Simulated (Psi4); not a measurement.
# BGeH3Cl2 (SMILES Cl[B](Cl)[GeH3]) at B3LYP/cc-pVDZ

What is the vertical ionisation energy of BGeH3Cl2 at B3LYP/cc-pVDZ? 

Program for the calculation: Psi4 1.11.

4 further runs of the same task are left out: 4 set aside as unsound or not needed. Runs told in other sessions of the task aren't counted.

## (1) The system as given

The species is BGeH3Cl2 (7 atoms), meant as a singlet with charge 0. As SMILES, `Cl[B](Cl)[GeH3]`. The shape is that of a PBE0-D4/def2-TZVP optimisation.

Bond lengths: Cl1–B2 1.741 Å, B2–Cl3 1.743 Å, B2–Ge4 2.068 Å, Ge4–H5 1.538 Å, Ge4–H6 1.538 Å, Ge4–H7 1.535 Å. Angles: Cl1–B2–Cl3 118.5°, Cl1–B2–Ge4 121.7°, Cl3–B2–Ge4 119.8°, B2–Ge4–H5 109.4°, B2–Ge4–H6 109.3°, B2–Ge4–H7 111.8°, H5–Ge4–H6 107.9°, H5–Ge4–H7 109.2°, H6–Ge4–H7 109.2°.

## (2) The energy at B3LYP/cc-pVDZ

Input file bcl2geh3.inp:

```
memory 1.6 GB

molecule {
  Cl     1.749500    -1.428200     1.208700
  B      0.206400    -1.021900     0.511500
  Cl    -1.082400    -2.191800     0.604700
  Ge    -0.123100     0.798500    -0.412200
  H     -0.556200     0.560600    -1.868300
  H     -1.266100     1.534300     0.306700
  H      1.133300     1.680500    -0.396700
  units angstrom
  symmetry c1
}

set {
  puream true
  scf_type pk
  dft_radial_points 150
  dft_spherical_points 974
}

energy_value, wavefunction = energy("b3lyp/cc-pVDZ", return_wfn=True)
```

On the command line:

```bash
$ psi4 -n 1 bcl2geh3.inp bcl2geh3.out
```

bcl2geh3.out:

```text
[...]
  Running in c1 symmetry.
[...]
  Nuclear repulsion =  367.128455884468622
[...]
  Multiplicity = 1
[...]
  Nalpha       = 37
  Nbeta        = 37
[...]
    Number of basis functions: 92
[...]
   @RKS iter   1: -3023.33652420648741   -2.56252e+00   1.33068e-02 DIIS/ADIIS
[...]
   @RKS iter   8: -3024.17709138563305   -2.53112e-08   3.34283e-07 DIIS
[...]
    Orbital Energies [Eh]
    ---------------------
    Doubly Occupied:
       1A   -398.779126     2A   -101.560810     3A   -101.560400
       4A    -49.822640     5A    -44.344285     6A    -44.344221
       7A    -44.344145     8A     -9.480698     9A     -9.480315
      10A     -7.240378    11A     -7.240000    12A     -7.235937
      13A     -7.235473    14A     -7.233394    15A     -7.233095
      16A     -6.864964    17A     -6.236224    18A     -4.406938
      19A     -4.406796    20A     -4.406353    21A     -1.225802
      22A     -1.225703    23A     -1.224609    24A     -1.222976
      25A     -1.222971    26A     -0.877785    27A     -0.841993
      28A     -0.576853    29A     -0.505052    30A     -0.439368
      31A     -0.397249    32A     -0.391991    33A     -0.349059
      34A     -0.345597    35A     -0.342389    36A     -0.323218
[...]
  @RKS Final Energy: -3024.17709138563305
   => Energetics <=
    Nuclear Repulsion Energy =            367.1284558844686217
    One-Electron Energy =               -4932.0536432978815355
    Two-Electron Energy =                1654.0603039801903833
    DFT Exchange-Correlation Energy =    -113.3122079524102759
    Empirical Dispersion Energy =           0.0000000000000000
    VV10 Nonlocal Energy =                  0.0000000000000000
    Total Energy =                      -3024.1770913856330480
[...]
 Multipole Moments:
 ------------------------------------------------------------------------------------
     Multipole            Electronic (a.u.)      Nuclear  (a.u.)        Total (a.u.)
 ------------------------------------------------------------------------------------
 L = 1.  Multiply by 2.5417464519 to convert [e a0] to [Debye]
 Dipole X            :         -0.6421798            0.6361425           -0.0060373
 Dipole Y            :          4.1862215           -4.0974891            0.0887325
 Dipole Z            :         -2.0887417            2.0468366           -0.0419051
 Magnitude           :                                                    0.0983155
[...]
```

Wall time 68 s (1 thread of Intel Xeon at 2.60GHz (Ice Lake), shared host); peak memory 1.2 GiB.

## (3) The doublet cation at the same level

Input file input.in:

```
memory 1600 mb

molecule system {
  1 2
  Cl     1.749500    -1.428200     1.208700
  B      0.206400    -1.021900     0.511500
  Cl    -1.082400    -2.191800     0.604700
  Ge    -0.123100     0.798500    -0.412200
  H     -0.556200     0.560600    -1.868300
  H     -1.266100     1.534300     0.306700
  H      1.133300     1.680500    -0.396700
  symmetry c1
}

set globals {
  reference            uks
  puream               true
  scf_type             pk
  dft_radial_points    150
  dft_spherical_points 974
  maxiter              100
}

energy("b3lyp/cc-pVDZ")
```

On the command line:

```bash
$ psi4 -n 1 input.in input.out
```

input.out:

```text
[...]
  Running in c1 symmetry.
[...]
  Nuclear repulsion =  367.128455884468622
[...]
  Multiplicity = 2
[...]
  Nalpha       = 37
  Nbeta        = 36
[...]
    Number of basis functions: 92
[...]
   @UKS iter   1: -3022.92342173390307   -2.14942e+00   1.32410e-02 DIIS/ADIIS
[...]
   @UKS iter  11: -3023.80202917773704   -7.68464e-08   7.50617e-07 DIIS
[...]
   @S^2 Observed:                7.525268731E-01
[...]
    Orbital Energies [Eh]
    ---------------------
    Alpha Occupied:
       1A   -399.010946     2A   -101.800620     3A   -101.798809
       4A    -50.054159     5A    -44.577413     6A    -44.575093
       7A    -44.574991     8A     -9.718060     9A     -9.716339
      10A     -7.479550    11A     -7.477824    12A     -7.472297
      13A     -7.471608    14A     -7.470551    15A     -7.469862
      16A     -7.114293    17A     -6.468374    18A     -4.644154
      19A     -4.636245    20A     -4.635964    21A     -1.461894
      22A     -1.458531    23A     -1.458246    24A     -1.452000
      25A     -1.451983    26A     -1.107501    27A     -1.071958
      28A     -0.812504    29A     -0.725720    30A     -0.668260
      31A     -0.629182    32A     -0.609619    33A     -0.559171
      34A     -0.558974    35A     -0.550836    36A     -0.542065
[...]
  @UKS Final Energy: -3023.80202917773704
   => Energetics <=
    Nuclear Repulsion Energy =            367.1284558844686217
    One-Electron Energy =               -4915.0838683329893684
    Two-Electron Energy =                1637.1820403142069154
    DFT Exchange-Correlation Energy =    -113.0286570434235784
    Empirical Dispersion Energy =           0.0000000000000000
    VV10 Nonlocal Energy =                  0.0000000000000000
    Total Energy =                      -3023.8020291777370403
  UHF NO Occupations:
  HONO-2 :   35  A 1.9995666
  HONO-1 :   36  A 1.9994808
[...]
 Multipole Moments:
 ------------------------------------------------------------------------------------
     Multipole            Electronic (a.u.)      Nuclear  (a.u.)        Total (a.u.)
 ------------------------------------------------------------------------------------
 L = 1.  Multiply by 2.5417464519 to convert [e a0] to [Debye]
 Dipole X            :         -0.6273636            0.6361425            0.0087789
 Dipole Y            :          4.0428462           -4.0974891           -0.0546429
 Dipole Z            :         -2.0191119            2.0468366            0.0277247
 Magnitude           :                                                    0.0618997
[...]
```

Run time: 1.7 min. Hardware: 1 thread of Intel Xeon at 2.60GHz (Ice Lake), shared host; peak memory 1.2 GiB.

## (4) What came out

At B3LYP/cc-pVDZ:

| quantity | value |
| --- | --- |
| singlet BGeH3Cl2: total energy | -3024.17709 Eh |
| singlet BGeH3Cl2: dipole moment | 0.25 D |
| singlet BGeH3Cl2: HOMO energy | -7.96 eV |
| singlet BGeH3Cl2: LUMO energy | -2.08 eV |
| singlet BGeH3Cl2: HOMO–LUMO gap | 5.88 eV |
| doublet cation: total energy | -3023.80203 Eh |
| doublet cation: HOMO energy (highest over α and β) | -14.36 eV |
| doublet cation: LUMO energy (lowest over α and β) | -12.44 eV |
| doublet cation: ⟨S²⟩ | 0.753 |
| vertical ionisation energy (to the doublet cation) | 10.206 eV |

In words: Removing an electron at fixed nuclei costs 10.21 eV (235 kcal/mol). The negative HOMO energy of the first species, 7.96 eV, lies 2.24 eV below that difference.
